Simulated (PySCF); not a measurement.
# SnS (SMILES [S][Sn]) at 3 levels

Wanted: a comparison of 3 runs (HF/3-21G, M06-2X/def2-SVP, CAM-B3LYP/def2-TZVP) of SnS. 

The results are computed with PySCF 2.14.0.

**1. The system as given**

SnS: 2 atoms, total charge 0, spin state singlet. As SMILES, `[S][Sn]`. The bond length is the measured one.

Bond lengths: S1–Sn2 2.209 Å.

**2. Energy and forces at HF/3-21G (run 1)**

calc.py reads:

```python
from pyscf import gto, scf

mol = gto.Mole()
mol.atom = '''
S      0.000000     0.000000     0.000000
Sn     0.000000     0.000000     4.174454
'''
mol.unit = 'bohr'
mol.max_memory = 1860
mol.verbose = 4
mol.basis = '3-21g'
mol.build()

mf = scf.RHF(mol)
mf.conv_tol = 1e-10
mf.kernel()
if not mf.converged:
    mf = mf.newton().run(mf.mo_coeff, mf.mo_occ)

etot = mf.e_tot
print(f'total energy: {etot:.8f} hartree')
grad = mf.nuc_grad_method().kernel()
dip = mf.dip_moment()
pop, q = mf.mulliken_pop()
```

Run with:

```sh
$ OMP_NUM_THREADS=1 python calc.py
```

Output:

```text
PySCF version 2.14.0

[INPUT] num. atoms = 2
[INPUT] num. electrons = 66
[INPUT] charge = 0
[INPUT] spin (= nelec alpha-beta = 2S) = 0
[INPUT] symmetry False subgroup None
[INPUT] Mole.unit = bohr
[INPUT] Symbol           X                Y                Z      unit          X                Y                Z       unit  Magmom
[INPUT]  1 S      0.000000000000   0.000000000000   0.000000000000 AA    0.000000000000   0.000000000000   0.000000000000 Bohr   0.0
[INPUT]  2 Sn     0.000000000000   0.000000000000   2.209025924834 AA    0.000000000000   0.000000000000   4.174454000000 Bohr   0.0

nuclear repulsion = 191.641829087109
number of shells = 20
number of NR pGTOs = 108
number of NR cGTOs = 44
basis = 3-21g
ecp = {}

[... 37 lines left out ...]
converged SCF energy = -6391.88707005076
total energy: -6391.88707005 hartree
[... 8 lines left out ...]
Dipole moment(X, Y, Z, Debye): -0.00000, -0.00000,  4.78871
[... 8 lines left out ...]
pop of  0 S 3px           0.76029
pop of  0 S 3py           0.76029
pop of  0 S 3pz           0.78245
pop of  0 S 4px           0.91634
pop of  0 S 4py           0.91634
pop of  0 S 4pz           0.67632
pop of  1 Sn 1s           1.99993
pop of  1 Sn 2s           1.99992
pop of  1 Sn 3s           1.99732
pop of  1 Sn 4s           1.99981
pop of  1 Sn 5s           1.01093
pop of  1 Sn 6s           0.85493
pop of  1 Sn 2px          1.99942
pop of  1 Sn 2py          1.99942
pop of  1 Sn 2pz          1.99950
pop of  1 Sn 3px          1.99852
pop of  1 Sn 3py          1.99852
pop of  1 Sn 3pz          1.99881
pop of  1 Sn 4px          1.97578
pop of  1 Sn 4py          1.97578
pop of  1 Sn 4pz          1.98380
pop of  1 Sn 5px          0.20557
pop of  1 Sn 5py          0.20557
pop of  1 Sn 5pz          0.63027
pop of  1 Sn 6px          0.18203
pop of  1 Sn 6py          0.18203
pop of  1 Sn 6pz          0.11388
pop of  1 Sn 3dxy         2.00000
pop of  1 Sn 3dyz         1.99990
pop of  1 Sn 3dz^2        1.99908
pop of  1 Sn 3dxz         1.99990
pop of  1 Sn 3dx2-y2      2.00000
pop of  1 Sn 4dxy         2.00000
pop of  1 Sn 4dyz         1.99939
pop of  1 Sn 4dz^2        1.99498
pop of  1 Sn 4dxz         1.99939
pop of  1 Sn 4dx2-y2      2.00000
 ** Mulliken atomic charges  **
charge of    0S =     -0.69564
charge of    1Sn =      0.69564
```

Wall time 1.8 s (1 thread of Intel Xeon at 2.70GHz, shared host); peak memory 0.12 GiB.

**3. Energy and gradient at M06-2X/def2-SVP (core potential) (run 2)**

job.py reads:

```python
import pyscf.grad
from pyscf import gto, dft

mol = gto.Mole()
mol.atom = '''
S      0.000000     0.000000     0.000000
Sn     0.000000     0.000000     4.174454
'''
mol.max_memory = 1860
mol.unit = 'bohr'
mol.verbose = 3
mol.ecp = {'Sn': 'def2-svp'}
mol.basis = 'def2-svp'
mol.build()

mf = dft.RKS(mol)
mf.xc = 'm06-2x'
mf.grids.level = 5
mf.conv_tol = 1e-10
mf.kernel()
if not mf.converged:
    mf = mf.newton().run(mf.mo_coeff, mf.mo_occ)

e_final = mf.e_tot
print('Final energy', e_final)
grad = mf.Gradients().kernel()
dip = mf.dip_moment()
pop, q = mf.mulliken_pop()
```

Run with:

```sh
$ OMP_NUM_THREADS=1 python job.py
```

Output:

```text
converged SCF energy = -612.318421812709
Final energy -612.318421812709
--------------- RKS gradients ---------------
         x                y                z
0 S    -0.0000000000     0.0000000000     0.0052098954
1 Sn    -0.0000000000    -0.0000000000    -0.0052406522
----------------------------------------------
Dipole moment(X, Y, Z, Debye): -0.00000, -0.00000,  3.39347
 ** Mulliken pop  **
pop of  0 S 1s            1.99947
pop of  0 S 2s            1.98699
pop of  0 S 3s            1.23127
pop of  0 S 4s            0.68651
pop of  0 S 2px           1.97824
pop of  0 S 2py           1.97824
pop of  0 S 2pz           1.97808
pop of  0 S 3px           0.57018
pop of  0 S 3py           0.57018
pop of  0 S 3pz           0.58435
pop of  0 S 4px           1.00030
pop of  0 S 4py           1.00030
pop of  0 S 4pz           0.79229
pop of  0 S 3dxy          0.00001
pop of  0 S 3dyz          0.00692
pop of  0 S 3dz^2         0.01266
pop of  0 S 3dxz          0.00692
pop of  0 S 3dx2-y2       0.00001
pop of  1 Sn 4s           1.59827
pop of  1 Sn 5s           0.43084
pop of  1 Sn 6s           1.26304
pop of  1 Sn 7s           0.58747
pop of  1 Sn 4px          1.09379
pop of  1 Sn 4py          1.09379
pop of  1 Sn 4pz          1.07489
pop of  1 Sn 5px          0.90342
pop of  1 Sn 5py          0.90342
pop of  1 Sn 5pz          0.92828
pop of  1 Sn 6px          0.18785
pop of  1 Sn 6py          0.18785
pop of  1 Sn 6pz          0.60485
pop of  1 Sn 7px          0.21833
pop of  1 Sn 7py          0.21833
pop of  1 Sn 7pz          0.21452
pop of  1 Sn 4dxy         1.95428
pop of  1 Sn 4dyz         1.95178
pop of  1 Sn 4dz^2        1.94774
pop of  1 Sn 4dxz         1.95178
pop of  1 Sn 4dx2-y2      1.95428
pop of  1 Sn 5dxy         0.04571
pop of  1 Sn 5dyz         0.08918
pop of  1 Sn 5dz^2        0.07849
pop of  1 Sn 5dxz         0.08918
pop of  1 Sn 5dx2-y2      0.04571
 ** Mulliken atomic charges  **
charge of    0S =     -0.38292
charge of    1Sn =      0.38292
```

It took 8.1 s on 1 thread of Intel Xeon at 2.70GHz, shared host; peak memory 0.47 GiB.

**4. Energy and gradient at CAM-B3LYP/def2-TZVP (core potential) (run 3)**

input.py reads:

```python
from pyscf import gto, dft

mol = gto.M(
    atom='''
S      0.000000     0.000000     0.000000
Sn     0.000000     0.000000     4.174454
''',
    spin=0,
    verbose=4,
    basis='def2-tzvp',
    max_memory=1860,
    unit='bohr',
    ecp={'Sn': 'def2-svp'},
)

mf = dft.RKS(mol)
mf.xc = 'cam-b3lyp'
mf.grids.level = 5
mf.conv_tol = 1e-10
mf.kernel()
if not mf.converged:
    mf = mf.newton().run(mf.mo_coeff, mf.mo_occ)

etot = mf.e_tot
print('E = %.10f Eh' % etot)
grad = mf.nuc_grad_method().kernel()
mf.analyze()
```

Run with:

```sh
$ OMP_NUM_THREADS=1 python input.py
```

Output:

```text
PySCF version 2.14.0

[INPUT] num. atoms = 2
[INPUT] num. electrons = 38
[INPUT] charge = 0
[INPUT] spin (= nelec alpha-beta = 2S) = 0
[INPUT] symmetry False subgroup None
[INPUT] Mole.unit = bohr
[INPUT] Symbol           X                Y                Z      unit          X                Y                Z       unit  Magmom
[INPUT]  1 S      0.000000000000   0.000000000000   0.000000000000 AA    0.000000000000   0.000000000000   0.000000000000 Bohr   0.0
[INPUT]  2 Sn     0.000000000000   0.000000000000   2.209025924834 AA    0.000000000000   0.000000000000   4.174454000000 Bohr   0.0

nuclear repulsion = 84.3224047983281
number of shells = 29
number of NR pGTOs = 154
number of NR cGTOs = 87
basis = def2-tzvp
ecp = {'Sn': 'def2-svp'}

[... 73 lines left out ...]
Two-electron Coulomb Energy =          441.846602751435910
[... 9 lines left out ...]
MO #7   energy= -3.5404276308453   occ= 2
[... 7 lines left out ...]
MO #15  energy= -0.743494436915199 occ= 2
[... 7 lines left out ...]
MO #23  energy= 0.123516071337176  occ= 0
[... 7 lines left out ...]
MO #31  energy= 0.250695060255779  occ= 0
[... 7 lines left out ...]
MO #39  energy= 0.542361404313287  occ= 0
[... 7 lines left out ...]
MO #47  energy= 0.908045298188961  occ= 0
[... 7 lines left out ...]
MO #55  energy= 1.3507943036127    occ= 0
[... 7 lines left out ...]
MO #63  energy= 1.79995709907492   occ= 0
[... 7 lines left out ...]
MO #71  energy= 2.29786235836881   occ= 0
[... 7 lines left out ...]
MO #79  energy= 8.92586812349519   occ= 0
[... 7 lines left out ...]
MO #87  energy= 112.693060047272   occ= 0
[... 53 lines left out ...]
pop of  1 Sn 6pz          0.21244
pop of  1 Sn 7px          0.19719
pop of  1 Sn 7py          0.00556
pop of  1 Sn 7pz          0.00556
pop of  1 Sn 8px          0.07569
pop of  1 Sn 8py          0.00034
pop of  1 Sn 8pz          0.00034
pop of  1 Sn 4dxy         1.34907
pop of  1 Sn 4dyz         1.36157
pop of  1 Sn 4dz^2        1.34907
pop of  1 Sn 4dxz         1.34937
pop of  1 Sn 4dx2-y2      1.99733
pop of  1 Sn 5dxy         0.48124
pop of  1 Sn 5dyz         0.42219
pop of  1 Sn 5dz^2        0.48124
pop of  1 Sn 5dxz         0.50658
pop of  1 Sn 5dx2-y2      0.00115
pop of  1 Sn 6dxy         0.15556
pop of  1 Sn 6dyz         0.16178
pop of  1 Sn 6dz^2        0.15556
pop of  1 Sn 6dxz         0.14393
pop of  1 Sn 6dx2-y2      0.00151
pop of  1 Sn 4f-3         0.00000
pop of  1 Sn 4f-2         0.00000
pop of  1 Sn 4f-1         0.00029
pop of  1 Sn 4f+0         0.00040
pop of  1 Sn 4f+1         0.00029
pop of  1 Sn 4f+2         0.00000
pop of  1 Sn 4f+3         0.00000
pop of  1 Sn 5f-3         0.00000
pop of  1 Sn 5f-2         0.00000
pop of  1 Sn 5f-1         0.00002
pop of  1 Sn 5f+0         0.00549
pop of  1 Sn 5f+1         0.00002
pop of  1 Sn 5f+2         0.00000
pop of  1 Sn 5f+3         0.00000
 ** Mulliken atomic charges  **
charge of    0S =     -1.49608
charge of    1Sn =      1.49608
Dipole moment(X, Y, Z, Debye): -0.00000, -0.00000,  3.60348
```

Run time: 31 s. Hardware: 1 thread of Intel Xeon at 2.70GHz, shared host; peak memory 0.84 GiB.

**5. The series**

```csv
run,level,core potential,integration grid,energy (Eh),dipole moment (D),HOMO energy (eV),LUMO energy (eV),wall time
1,HF/3-21G,–,–,-6391.887070,4.79,-9.48,-0.05,1.8 s
2,M06-2X/def2-SVP (core potential),def2-svp,5,-612.318422,3.39,-8.13,-1.42,8.1 s
3,CAM-B3LYP/def2-TZVP (core potential),def2-svp,5,-612.539438,3.60,-8.49,-1.58,31 s
```

**6. Results**

| quantity | value |
| --- | --- |
| run 3: total energy | -612.53944 Eh |
| run 3: dipole moment | 3.60 D |
| run 3: HOMO energy | -8.49 eV |
| run 3: LUMO energy | -1.58 eV |
| run 3: HOMO–LUMO gap | 6.91 eV |
| run 3: largest force on an atom | 0.343 eV/Å |

The dipole moment (its size) runs from 3.39 D (M06-2X/def2-SVP) to 4.79 D (HF/3-21G). The two ends differ in method and basis and core potential. The HOMO–LUMO gap runs from 6.71 eV (M06-2X/def2-SVP) to 9.43 eV (HF/3-21G). Totals of different functionals can't be ranked against each other. Some runs of one species differ in core potentials or relativity; totals across that change don't compare. In run 1 relativity is left out where basis or elements ask for it. All runs together took 41 s, the longest 31 s.
